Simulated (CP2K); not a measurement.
# A workflow on C2H6NSi (SMILES C=C[SiH2][NH]), part 2 of 2

CP2K 2026.2.

**3. A short trajectory at GFN1-xTB (NVE dynamics) (run 2)**

The input, molecule.xyz:

```xyz
10

C      7.791673    10.149080     8.570914
C      8.372038     9.102350     7.982592
Si     7.414104     7.561040     7.416152
N      8.064653     6.364099     8.355029
H      6.734705    10.179898     8.809790
H      8.341103    11.048255     8.832115
H      9.448895     9.150554     7.812474
H      5.993888     7.818694     7.560132
H      7.763075     7.248598     6.046747
H      8.237263     5.708953     9.093850
```

The input, molecule.inp:

```
&FORCE_EVAL
  METHOD QUICKSTEP
  &DFT
    MULTIPLICITY 2
    LSD T
    &QS
      METHOD XTB
      EPS_DEFAULT 1.0E-10
      &XTB
        GFN_TYPE TBLITE
        &TBLITE
          METHOD GFN1
        &END
        CHECK_ATOMIC_CHARGES F
      &END
    &END
    &POISSON
      PERIODIC NONE
      POISSON_SOLVER ANALYTIC
    &END
    &SCF
      SCF_GUESS ATOMIC
      EPS_SCF 1.0E-07
      MAX_SCF 150
      ADDED_MOS 8
      &DIAGONALIZATION
        ALGORITHM STANDARD
      &END
      &MIXING
        METHOD DIRECT_P_MIXING
        ALPHA 0.4
      &END
    &END
    &PRINT
      &MOMENTS
        PERIODIC F
        REFERENCE COM
        MAX_MOMENT 1
      &END
      &MULLIKEN OFF
      &END
      &HIRSHFELD OFF
      &END
    &END
  &END
  &SUBSYS
    &CELL
      ABC 15.5 17.3 15
      PERIODIC NONE
    &END
    &TOPOLOGY
      COORD_FILE_NAME molecule.xyz
      COORD_FILE_FORMAT XYZ
      &CENTER_COORDINATES
      &END
    &END
  &END
&END

&MOTION
  &MD
    ENSEMBLE NVE
    STEPS 50
    TIMESTEP 0.5
    TEMPERATURE 300
  &END
  &PRINT
    &TRAJECTORY
      &EACH
        MD 1
      &END
    &END
    &FORCES ON
      &EACH
        MD 1
      &END
    &END
    &RESTART OFF
    &END
    &RESTART_HISTORY OFF
    &END
  &END
&END

&GLOBAL
  PROJECT_NAME molecule
  RUN_TYPE MD
  PRINT_LEVEL LOW
  SEED 7989
&END
```

Command:

```bash
$ OMP_NUM_THREADS=1 cp2k.psmp -i molecule.inp -o molecule.out
```

What it wrote:

```text
CP2K| version string:                                       CP2K version 2026.2
 CP2K| Input file name                                              molecule.inp

 GLOBAL| Basis set file name                                           BASIS_SET
 GLOBAL| Potential file name                                           POTENTIAL
 GLOBAL| Coordinate file name                                       molecule.xyz
 GLOBAL| Method name                                                        CP2K
 GLOBAL| Project name                                                   molecule
 GLOBAL| Run type                                                             MD
 GLOBAL| FFT library                                                       FFTW3
 GLOBAL| Diagonalization library                                       ScaLAPACK
 GLOBAL| Global print level                                                  LOW
 GLOBAL| Total number of message passing processes                             1
 GLOBAL| Number of threads for this process                                    1
 GLOBAL| CPU model name            Intel(R) Xeon(R) Platinum 8375C CPU @ 2.90GHz

 GENERATE|  Preliminary Number of Bonds generated:                             0
 GENERATE|  Achieved consistency in connectivity generation.

                  #####   #####        #     #   #     #       #
                 #     # #     #      #    ##### #     #   # #####  ####
                 #     # #           #       #   ###   #       #   #    #
                 #     #  #####     #        #   #  #  #   #   #   ######
                 #   # #       #   #         #   #   # #   #   #   #
                 #    #  #     #  #          #   #  #  # # #   #    #   #
                  #### #  #####  #           #   ###   ##  #   #     ###

                                   GFN1-xTB
                                 Version 0.0

 TOTAL NUMBERS AND MAXIMUM NUMBERS

  Total number of            - Atomic kinds:                                   4
                             - Atoms:                                         10
                             - Shell sets:                                    21
                             - Shells:                                        21
                             - Primitive Cartesian functions:                118
                             - Cartesian basis functions:                     34
                             - Spherical basis functions:                     33

  Maximum angular momentum of the orbital basis functions:                     2

 SCF PARAMETERS         Density guess:                                    ATOMIC
                        --------------------------------------------------------
                        max_scf:                                             150
                        max_scf_history:                                       0
                        max_diis:                                              4
                        --------------------------------------------------------
                        eps_scf:                                        1.00E-07
                        eps_scf_history:                                0.00E+00
                        eps_diis:                                       1.00E-01
                        eps_eigval:                                     1.00E-05
                        --------------------------------------------------------
                        level_shift [a.u.]:                             0.000000
                        added MOs                                        21    8
                        --------------------------------------------------------
                        Mixing method:                           DIRECT_P_MIXING
                        --------------------------------------------------------
                        Smear method:                                FERMI_DIRAC
                        Electronic temperature [K]:                        300.0
                        Electronic temperature [a.u.]:                  9.50E-04
                        Accuracy threshold:                             1.00E-06
                        --------------------------------------------------------
                        No outer SCF

 MD_PAR| Molecular dynamics protocol (MD input parameters)
 MD_PAR| Ensemble type                                                       NVE
 MD_PAR| Number of time steps                                                 50
 MD_PAR| Time step [fs]                                                 0.500000
 MD_PAR| Temperature [K]                                              300.000000
 MD_PAR| Temperature tolerance [K]                                      0.000000
 MD_PAR| Print MD information every                                    1 step(s)
 MD_PAR| File type   Print frequency [steps]                          File names
 MD_PAR| Coordinates          1                               molecule-pos-1.xyz
 MD_PAR| Velocities           1                               molecule-vel-1.xyz
 MD_PAR| Energies             1                                  molecule-1.ener
 MD_PAR| Dump                20                               molecule-1.restart

 ROT| Rotational analysis information
 ROT| Principal axes and moments of inertia [a.u.]
[... 82 lines left out ...]
 TB_DIPOLE| Moment [a.u.]           0.07238617       0.20546403       0.23034541
[... 67 lines left out ...]
 TB_DIPOLE| Dipole type                                             non-periodic
[... 70 lines left out ...]
  Total energy:                                               -12.44627020418110
[... 70 lines left out ...]
  Electronic entropic energy:                                  -0.00008208226035
[... 70 lines left out ...]
  Self-consistent dispersion energy:                            0.00000000000000
[... 71 lines left out ...]
  Repulsive potential energy:                                   0.17469565644073
[... 70 lines left out ...]
  *** SCF run converged in    12 steps ***
[... 17 lines left out ...]
 TB_DIPOLE| Derivative [a.u.]      -0.00008796      -0.00011080      -0.00018716
[... 70 lines left out ...]
 TB_DIPOLE| Moment [a.u.]           0.02459087       0.13129666       0.18345360
[... 70 lines left out ...]
 TB_DIPOLE| Dipole type                                             non-periodic
[... 69 lines left out ...]
  Total energy:                                               -12.44258567834019
[... 69 lines left out ...]
  Electronic entropic energy:                                  -0.00011766280319
[... 69 lines left out ...]
  Self-consistent dispersion energy:                            0.00000000000000
[... 70 lines left out ...]
  Repulsive potential energy:                                   0.16977558268103
[... 69 lines left out ...]
  *** SCF run converged in    11 steps ***
[... 17 lines left out ...]
 TB_DIPOLE| Derivative [a.u.]       0.00001008      -0.00007076      -0.00019375
[... 70 lines left out ...]
 TB_DIPOLE| Moment [a.u.]           0.00210963       0.06932698       0.12488047
[... 70 lines left out ...]
 TB_DIPOLE| Dipole type                                             non-periodic
[... 68 lines left out ...]
  Total energy:                                               -12.43871088994186
[... 68 lines left out ...]
  Electronic entropic energy:                                  -0.00013415186211
[... 98 lines left out ...]
  Self-consistent dispersion energy:                            0.00000000000000
[... 71 lines left out ...]
  Repulsive potential energy:                                   0.16749845230945
[... 70 lines left out ...]
  *** SCF run converged in    12 steps ***
[... 17 lines left out ...]
 TB_DIPOLE| Derivative [a.u.]       0.00017864       0.00004349       0.00016419
[... 71 lines left out ...]
 TB_DIPOLE| Moment [a.u.]           0.06234931       0.16019933       0.18869342
[... 71 lines left out ...]
 TB_DIPOLE| Dipole type                                             non-periodic
[... 70 lines left out ...]
  Total energy:                                               -12.44339256366064
[... 70 lines left out ...]
  Electronic entropic energy:                                  -0.00010970271940
[... 70 lines left out ...]
  Self-consistent dispersion energy:                            0.00000000000000
[... 71 lines left out ...]
  Repulsive potential energy:                                   0.17347703341808
[... 70 lines left out ...]
  *** SCF run converged in    12 steps ***
[... 17 lines left out ...]
 TB_DIPOLE| Derivative [a.u.]       0.00021560       0.00007141       0.00019681
[... 71 lines left out ...]
 TB_DIPOLE| Moment [a.u.]           0.13905207       0.22740974       0.24357042
[... 70 lines left out ...]
 TB_DIPOLE| Dipole type                                             non-periodic
[... 70 lines left out ...]
  Total energy:                                               -12.44384112786122
[... 70 lines left out ...]
  Electronic entropic energy:                                  -0.00010132337232
[... 70 lines left out ...]
  Self-consistent dispersion energy:                            0.00000000000000
[... 71 lines left out ...]
  Repulsive potential energy:                                   0.18748073705890
[... 70 lines left out ...]
  *** SCF run converged in    12 steps ***
[... 17 lines left out ...]
 TB_DIPOLE| Derivative [a.u.]       0.00018777       0.00023917       0.00007143
[... 71 lines left out ...]
 TB_DIPOLE| Moment [a.u.]           0.21663738       0.28504638       0.26901512
 TB_DIPOLE| Moment [Debye]          0.55063724       0.72451555       0.68376817
 TB_DIPOLE| Derivative [a.u.]       0.00018668       0.00025393       0.00006811

 ENERGY| Total FORCE_EVAL ( QS ) energy [hartree]            -12.441072953934089

 MD| ***************************************************************************
 MD| Step number                                                              49
 MD| Time [fs]                                                         24.500000
 MD| Conserved quantity [hartree]                            -0.124355215088E+02
 MD| ---------------------------------------------------------------------------
 MD|                                          Instantaneous             Averages
 MD| CPU time per MD step [s]                      0.104016             0.101038
 MD| Energy drift per atom [K]           0.107849777044E+01   0.716877729800E+00
 MD| Potential energy [hartree]         -0.124410729539E+02  -0.124420658288E+02
 MD| Kinetic energy [hartree]            0.555144511649E-02   0.653290338874E-02
 MD| Temperature [K]                             146.083802           171.910439
 MD| ***************************************************************************
 MD| Estimated peak process memory after this step [MiB]                     196

 --------------------------
 MD STEP:           50 / 50
 --------------------------

 Extrapolation method: ASPC

 Spin 1

 Number of electrons:                                                         12
 Number of occupied orbitals:                                                 12
 Number of molecular orbitals:                                                33

 Spin 2

 Number of electrons:                                                         11
 Number of occupied orbitals:                                                 12
 Number of molecular orbitals:                                                19

 Number of orbital functions:                                                 33
 Number of independent orbital functions:                                     33

 SCF WAVEFUNCTION OPTIMIZATION

  Step     Update method      Time    Convergence         Total energy    Change
  ------------------------------------------------------------------------------
     1 TBLite/Diag 0.40E+00    0.0     0.00310257       -12.4408729654 -1.24E+01
     2 TBLite/Diag 0.40E+00    0.0     0.00033459       -12.4408732735 -3.08E-07
     3 TBLite/Diag 0.40E+00    0.0     0.00022519       -12.4408732939 -2.04E-08
     4 TBLite/Diag 0.40E+00    0.0     0.00016296       -12.4408733393 -4.54E-08
     5 TBLite/Diag 0.40E+00    0.0     0.00006100       -12.4408733429 -3.54E-09
     6 TBLite/Diag 0.40E+00    0.0     0.00002296       -12.4408733443 -1.47E-09
     7 TBLite/Diag 0.40E+00    0.0     0.00001179       -12.4408733445 -1.91E-10
     8 TBLite/Diag 0.40E+00    0.0     0.00000942       -12.4408733446 -9.40E-11
     9 TBLite/Diag 0.40E+00    0.0     0.00000111       -12.4408733446 -5.57E-12
    10 TBLite/Diag 0.40E+00    0.0     0.00000037       -12.4408733446 -9.61E-13
    11 TBLite/Diag 0.40E+00    0.0     0.00000012       -12.4408733446 -7.11E-14
    12 TBLite/Diag 0.40E+00    0.0     0.00000002       -12.4408733446 -5.33E-15

  *** SCF run converged in    12 steps ***

  Core Hamiltonian energy:                                    -12.63531922789746
  Repulsive potential energy:                                   0.19009916699425
  Electrostatic energy:                                         0.01505311512409
  Self-consistent dispersion energy:                            0.00000000000000
  Non-self consistent dispersion energy:                       -0.00309750826508
  Correction for halogen bonding:                               0.00000000000000
  Electronic entropic energy:                                  -0.00011118767196
  Fermi energy:                                                -0.39854931884738

  Total energy:                                               -12.44087334462782
  Total energy (extrapolated to T->0):                        -12.44081775079184

 TB_DIPOLE| Dipole type                                             non-periodic
 TB_DIPOLE| Ref. Point [Bohr]      14.77706375      15.81372329      14.86396341
 TB_DIPOLE| Moment [a.u.]           0.22290041       0.28869534       0.27064799
 TB_DIPOLE| Moment [Debye]          0.56655627       0.73379030       0.68791850
 TB_DIPOLE| Derivative [a.u.]       0.00018548       0.00026279       0.00006979

 ENERGY| Total FORCE_EVAL ( QS ) energy [hartree]            -12.440873344627819

 MD| ***************************************************************************
 MD| Step number                                                              50
 MD| Time [fs]                                                         25.000000
 MD| Conserved quantity [hartree]                            -0.124355250184E+02
 MD| ---------------------------------------------------------------------------
 MD|                                          Instantaneous             Averages
 MD| CPU time per MD step [s]                      0.106049             0.101138
 MD| Energy drift per atom [K]           0.967672746319E+00   0.721893630131E+00
 MD| Potential energy [hartree]         -0.124408733446E+02  -0.124420419791E+02
 MD| Kinetic energy [hartree]            0.534832618635E-02   0.650921184469E-02
 MD| Temperature [K]                             140.738818           171.287007
 MD| ***************************************************************************
 MD| Estimated peak process memory after this step [MiB]                     196

 MEMORY| Estimated peak process memory [MiB]                                 196

 -------------------------------------------------------------------------------
 -                                                                             -
 -                                T I M I N G                                  -
 -                                                                             -
 -------------------------------------------------------------------------------
 SUBROUTINE                       CALLS  ASD         SELF TIME        TOTAL TIME
                                MAXIMUM       AVERAGE  MAXIMUM  AVERAGE  MAXIMUM
 CP2K                                 1  1.0    0.006    0.006    5.080    5.080
 qs_mol_dyn_low                       1  2.0    0.006    0.006    5.065    5.065
 qs_forces                           51  4.0    0.009    0.009    4.821    4.821
 velocity_verlet                     50  3.0    0.013    0.013    4.763    4.763
 qs_energies                         51  5.0    0.005    0.005    4.494    4.494
 scf_env_do_scf                      51  6.0    0.003    0.003    3.478    3.478
 scf_env_do_scf_inner_loop          601  7.0    0.138    0.138    3.470    3.470
 qs_scf_new_mos                     601  8.0    0.020    0.020    3.035    3.035
 cp_dbcsr_plus_fm_fm_t             1406  9.8    0.026    0.026    1.698    1.698
 calculate_dm_sparse               1304  9.0    0.013    0.013    1.592    1.592
 dbcsr_multiply_generic            1886 11.0    0.093    0.093    1.490    1.490
 copy_dbcsr_to_fm                  2834  9.6    0.037    0.037    0.839    0.839
 dbcsr_complete_redistribute       6125 11.2    0.356    0.356    0.838    0.838
 make_m2s                          3772 12.0    0.046    0.046    0.782    0.782
 init_scf_run                        51  6.0    0.001    0.001    0.766    0.766
 -------------------------------------------------------------------------------

 -------------------------------------------------------------------------------
```

Wall time 6.3 s (1 thread of Intel Xeon Platinum 8375C at 2.90GHz (Ice Lake), shared host); peak memory 0.19 GiB.

Steps, from the record of the run:

```csv
step,potential energy change (eV),largest force (eV/Å),temperature (K)
0,0.0000,0.0047,300
3,0.0383,1.2767,263
6,0.0928,1.7064,211
9,0.1189,1.4079,185
12,0.1649,1.5194,141
15,0.2161,1.7199,92
18,0.2235,1.4884,85
21,0.2022,1.5558,105
24,0.1961,1.5310,111
27,0.1815,1.9900,125
30,0.1306,1.4059,174
33,0.0998,1.1100,204
36,0.0984,1.6131,206
39,0.0878,1.5277,216
42,0.0736,1.0518,229
45,0.0988,1.4367,205
48,0.1496,1.8235,156
50,0.1655,1.9881,141
```

**4. Results**

The summary covers parts 1 to 2.

```
                                                  quantity         value
                  run 1, GFN1-xTB: total energy at the end  -12.44696 Eh
run 1, GFN1-xTB: dipole moment (from atomic charges alone)        0.81 D
       run 2, GFN1-xTB: potential energy of the last frame  -12.44087 Eh
```

What this shows: The dipole (run 1, GFN1-xTB) comes from point charges on the atoms alone, without atomic dipoles, so it is partial. The optimisation (run 1, GFN1-xTB) took 36 steps and changed the energy by -0.238 eV. The run spans only 25 fs, so it is not equilibrated: the temperature averages 184 K over its second half, against 300 K at the start, as kinetic energy flows into the vibrations of a start near a minimum.
